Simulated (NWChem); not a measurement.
# A workflow on the pair SiH4···H2

Aim: a single-point energy (singlet SiH6, revPBE/def2-SVP), then the energy (singlet SiH4, revPBE/def2-SVP), then a single-point energy (singlet H2, revPBE/def2-SVP), then a single-point energy (singlet SiH4, revPBE/def2-SVP), then a single-point energy (singlet H2, revPBE/def2-SVP) of H6Si and its partners. 

The calculation is run with NWChem 7.3.0.

### 1 Starting point

The species is SiH6 (7 atoms), meant as a singlet with charge 0. The two molecules were placed rigidly side by side, at 0.9 times their contact distance; the pair isn't optimised.

Bond lengths: Si1–H2 1.485 Å, Si1–H3 1.485 Å, Si1–H4 1.485 Å, Si1–H5 1.485 Å, H6–H7 0.746 Å. Angles: H2–Si1–H3 109.5°, H2–Si1–H4 109.5°, H2–Si1–H5 109.5°, H3–Si1–H4 109.5°, H3–Si1–H5 109.5°, H4–Si1–H5 109.5°.

### 2 A single-point energy at revPBE/def2-SVP (run 1)

input.nw

```
echo
start input
title "H6Si energy"
memory 2200 mb
geometry noautosym nocenter noautoz
  Si    0.000000    0.000000   -0.000100
  H     0.967600   -0.688400    0.890900
  H    -1.331000    0.044900    0.656000
  H    -0.105100   -0.740300   -1.282600
  H     0.468500    1.383800   -0.264200
  H    -1.493280   -2.539370    1.397990
  H    -1.924120   -1.931290    1.434800
end
basis spherical bse
  * library def2-SVP
end
dft
  xc revpbe cpbe96
  grid fine
  convergence energy 1e-08
  iterations 100
  mulliken
  noprint "final vectors analysis"
end
task dft
```

Started as:

```
$ nwchem input.nw > input.out
```

The program printed:

```text
[...]
          Wavefunction type:  closed shell.
          No. of atoms     :     7
          No. of electrons :    20
[...]
          Charge           :     0
          Spin multiplicity:     1
[...]
          AO basis - number of functions:    48
[...]
              XC Information
              --------------
                        RevPBE Exchange Functional  1.000
            Perdew 1991 LDA Correlation Functional  1.000 local
           PerdewBurkeErnz. Correlation Functional  1.000 non-local
[...]
 d= 0,ls=0.0,diis     1   -292.8756685647 -3.21D+02  7.41D-03  8.60D-02     0.5
[...]
 d= 0,ls=0.0,diis     7   -292.8886607588 -6.17D-10  2.29D-07  5.37D-11     2.5
         Total DFT energy =     -292.888660758778
      One electron energy =     -459.942112880454
           Coulomb energy =      162.088783360897
    Exchange-Corr. energy =      -22.998487507122
 Nuclear repulsion energy =       27.963156267901
[...]
      Total Density - Mulliken Population Analysis
     ---------------------------------------------
    Atom       Charge   Shell Charges
 -----------   ------   -------------------------------------------------------
    1 Si  14    13.77   2.00  1.98  1.06  0.26  5.92  1.34  1.09  0.12
    2 H    1     1.06   0.74  0.31  0.01
    3 H    1     1.06   0.74  0.30  0.01
    4 H    1     1.06   0.74  0.31  0.01
    5 H    1     1.06   0.74  0.31  0.01
    6 H    1     1.00   0.71  0.28  0.01
    7 H    1     0.99   0.71  0.27  0.01
[...]
```

It took 3.3 s on 1 thread of Intel Xeon Platinum 8488C (Sapphire Rapids), shared host; peak memory 0.12 GiB.

### 3 SiH4: the energy at revPBE/def2-SVP (run 2)

h4si.nw

```
start h4si
title "H4Si energy"
memory total 2200 mb
charge 0

geometry units bohr noautosym nocenter noautoz
  Si   0.00000000   0.00000000  -0.00018897
  H    1.82849900  -1.30088746   1.68355700
  H   -2.51522547   0.08484870   1.23966034
  H   -0.19861022  -1.39896425  -2.42376273
  H    0.88533669   2.61500301  -0.49926564
end

basis spherical bse
  * library def2-SVP
end

dft
  xc revpbe cpbe96
  grid fine
  convergence energy 1e-08
  iterations 100
  mulliken
  noprint "final vectors analysis"
end

task dft energy
```

Started as:

```
$ nwchem h4si.nw > h4si.out
```

The program printed:

```text
[...]
          Wavefunction type:  closed shell.
          No. of atoms     :     5
          No. of electrons :    18
[...]
          Charge           :     0
          Spin multiplicity:     1
[...]
          AO basis - number of functions:    38
[...]
              XC Information
              --------------
                        RevPBE Exchange Functional  1.000
            Perdew 1991 LDA Correlation Functional  1.000 local
           PerdewBurkeErnz. Correlation Functional  1.000 non-local
[...]
 d= 0,ls=0.0,diis     1   -291.7098750342 -3.13D+02  8.71D-03  7.72D-02     0.3
[...]
 d= 0,ls=0.0,diis     7   -291.7206464691 -2.22D-12  1.03D-08  9.12D-14     1.5
         Total DFT energy =     -291.720646469083
      One electron energy =     -445.470503940871
           Coulomb energy =      154.771526105348
    Exchange-Corr. energy =      -22.292256918532
 Nuclear repulsion energy =       21.270588284971
[...]
      Total Density - Mulliken Population Analysis
     ---------------------------------------------
    Atom       Charge   Shell Charges
 -----------   ------   -------------------------------------------------------
    1 Si  14    13.76   2.00  1.98  1.06  0.26  5.92  1.34  1.08  0.12
    2 H    1     1.06   0.74  0.31  0.01
    3 H    1     1.06   0.74  0.31  0.01
    4 H    1     1.06   0.74  0.31  0.01
    5 H    1     1.06   0.74  0.31  0.01
[...]
```

Wall time 2 s (1 thread of Intel Xeon Platinum 8488C (Sapphire Rapids), shared host); peak memory 0.11 GiB.

### 4 H2: a single-point energy at revPBE/def2-SVP (run 3)

geom.nw

```
start geom
title "H2 revPBE"
memory 2200 mb
charge 0
geometry units angstrom noautosym nocenter noautoz
  H     -1.493280    -2.539370     1.397990
  H     -1.924120    -1.931290     1.434800
end
basis "ao basis" spherical bse
  * library def2-SVP
end
dft
  xc revpbe cpbe96
  grid fine
  convergence energy 1e-08
  maxiter 100
  mulliken
  noprint "final vectors analysis"
end
task dft energy
```

Started as:

```
$ nwchem geom.nw > geom.out
```

The program printed:

```text
[...]
          Wavefunction type:  closed shell.
          No. of atoms     :     2
          No. of electrons :     2
[...]
          Charge           :     0
          Spin multiplicity:     1
[...]
          AO basis - number of functions:    10
[...]
              XC Information
              --------------
                        RevPBE Exchange Functional  1.000
            Perdew 1991 LDA Correlation Functional  1.000 local
           PerdewBurkeErnz. Correlation Functional  1.000 non-local
[...]
 d= 0,ls=0.0,diis     1     -1.1687126753 -1.88D+00  1.15D-02  7.18D-03     0.1
[...]
  Singularity in Pulay matrix. Error and Fock matrices removed.
  Singularity in Pulay matrix. Error and Fock matrices removed.
 d= 0,ls=0.0,diis     5     -1.1707166190 -9.24D-14  2.88D-10  6.95D-18     0.1
         Total DFT energy =       -1.170716618983
      One electron energy =       -2.497003369019
           Coulomb energy =        1.318205470611
    Exchange-Corr. energy =       -0.701129288091
 Nuclear repulsion energy =        0.709210567516
[...]
      Total Density - Mulliken Population Analysis
     ---------------------------------------------
    Atom       Charge   Shell Charges
 -----------   ------   -------------------------------------------------------
    1 H    1     1.00   0.71  0.28  0.01
    2 H    1     1.00   0.71  0.28  0.01
[...]
```

Run time: 0.69 s. Hardware: 1 thread of Intel Xeon Platinum 8488C (Sapphire Rapids), shared host; peak memory 0.1 GiB.

### 5 SiH4 among ghost functions: the energy at revPBE/def2-SVP (with ghost functions) (run 4)

h4si.nw

```
start h4si
title "H4Si revPBE"
memory total 2200 mb

geometry units angstrom noautosym nocenter noautoz
  Si    0.000000    0.000000   -0.000100
  H     0.967600   -0.688400    0.890900
  H    -1.331000    0.044900    0.656000
  H    -0.105100   -0.740300   -1.282600
  H     0.468500    1.383800   -0.264200
  bqH     -1.493280    -2.539370     1.397990
  bqH     -1.924120    -1.931290     1.434800
end

basis spherical bse
  Si library def2-SVP
  H library def2-SVP
  bqH library H def2-SVP
end

dft
  xc revpbe cpbe96
  grid fine
  convergence energy 1e-08
  iterations 100
  mulliken
  print low
end

task dft
```

Started as:

```
$ nwchem h4si.nw > h4si.out
```

The program printed:

```text
[...]
 d= 0,ls=0.0,diis     1   -291.7099815075 -3.13D+02  6.93D-03  7.77D-02     0.5
[...]
 d= 0,ls=0.0,diis     7   -291.7207616372 -1.26D-11  1.70D-07  5.07D-11     2.5
         Total DFT energy =     -291.720761637154
      One electron energy =     -445.468652237587
           Coulomb energy =      154.769186240725
    Exchange-Corr. energy =      -22.291885450750
 Nuclear repulsion energy =       21.270589810457
[...]
      Total Density - Mulliken Population Analysis
     ---------------------------------------------
    Atom       Charge   Shell Charges
 -----------   ------   -------------------------------------------------------
    1 Si  14    13.77   2.00  1.98  1.06  0.25  5.92  1.34  1.09  0.12
    2 H    1     1.06   0.74  0.31  0.01
    3 H    1     1.05   0.74  0.30  0.01
    4 H    1     1.06   0.74  0.31  0.01
    5 H    1     1.06   0.74  0.31  0.01
    6 X    0    -0.00  -0.00 -0.00 -0.00
    7 X    0     0.00  -0.00  0.00 -0.00
[...]
```

Run time: 3.3 s. Hardware: 1 thread of Intel Xeon Platinum 8488C (Sapphire Rapids), shared host; peak memory 0.12 GiB.

### 6 H2 among ghost functions: the energy at revPBE/def2-SVP (with ghost functions) (run 5)

struct.nw

```
start struct
title "H2"
memory 2200 mb

geometry noautosym nocenter noautoz
  H     -1.493280    -2.539370     1.397990
  H     -1.924120    -1.931290     1.434800
  bqSi     0.000000     0.000000    -0.000100
  bqH      0.967600    -0.688400     0.890900
  bqH     -1.331000     0.044900     0.656000
  bqH     -0.105100    -0.740300    -1.282600
  bqH      0.468500     1.383800    -0.264200
end

basis spherical bse
  H library def2-SVP
  bqSi library Si def2-SVP
  bqH library H def2-SVP
end

dft
  xc revpbe cpbe96
  grid fine
  convergence energy 1e-08
  iterations 100
  mulliken
  print low
end

task dft
```

Started as:

```
$ nwchem struct.nw > struct.out
```

The program printed:

```text
[...]
 d= 0,ls=0.0,diis     1     -1.1688437584 -1.88D+00  2.48D-03  7.54D-03     0.4
[...]
 d= 0,ls=0.0,diis     5     -1.1708658876 -9.61D-11  1.19D-08  3.11D-13     1.7
         Total DFT energy =       -1.170865887590
      One electron energy =       -2.496508471377
           Coulomb energy =        1.317245776933
    Exchange-Corr. energy =       -0.700813760662
 Nuclear repulsion energy =        0.709210567516
[...]
      Total Density - Mulliken Population Analysis
     ---------------------------------------------
    Atom       Charge   Shell Charges
 -----------   ------   -------------------------------------------------------
    1 H    1     1.00   0.71  0.28  0.01
    2 H    1     0.99   0.71  0.27  0.01
    3 X    0     0.01   0.00  0.00 -0.00  0.00  0.00 -0.00  0.00 -0.00
    4 X    0    -0.00  -0.00 -0.00 -0.00
    5 X    0     0.00  -0.00  0.00  0.00
    6 X    0    -0.00  -0.00 -0.00 -0.00
    7 X    0     0.00   0.00  0.00  0.00
[...]
```

Wall time 2.2 s (1 thread of Intel Xeon Platinum 8488C (Sapphire Rapids), shared host); peak memory 0.11 GiB.

### 7 Summary of results

| quantity | value |
| --- | --- |
| run 1, revPBE/def2-SVP: total energy | -292.88866 Eh |
| run 1, revPBE/def2-SVP: dipole moment | 0.09 D |
| SiH4: total energy | -291.72065 Eh |
| SiH4: dipole moment | 0.00 D |
| H2: total energy | -1.17072 Eh |
| H2: dipole moment | 0.00 D |
| SiH4 among ghost functions: total energy | -291.72076 Eh |
| H2 among ghost functions: total energy | -1.17087 Eh |
| interaction energy of the rigid parts SiH4 and H2 (parts in their own basis; closest atoms 2.21 Å apart) | 0.074 eV |
| interaction energy of the rigid parts SiH4 and H2 (parts in the whole basis, counterpoise; closest atoms 2.21 Å apart) | 0.081 eV |

**Reading.** The interaction energy of the rigid parts SiH4 and H2 (parts in their own basis; closest atoms 2.21 Å apart) is 0.07 eV (1.7 kcal/mol): the parts repel at this shape. Without counterpoise this holds the superposition error of the basis. The interaction energy of the rigid parts SiH4 and H2 (parts in the whole basis, counterpoise; closest atoms 2.21 Å apart) is 0.08 eV (1.9 kcal/mol): the parts repel at this shape. The basis-set superposition error is 0.7 kJ/mol. Mulliken charges (run 1, revPBE/def2-SVP) run from -0.06 on H2 to +0.23 on Si1. Mulliken charges (SiH4) run from -0.06 on H2 to +0.24 on Si1; they depend strongly on the basis.
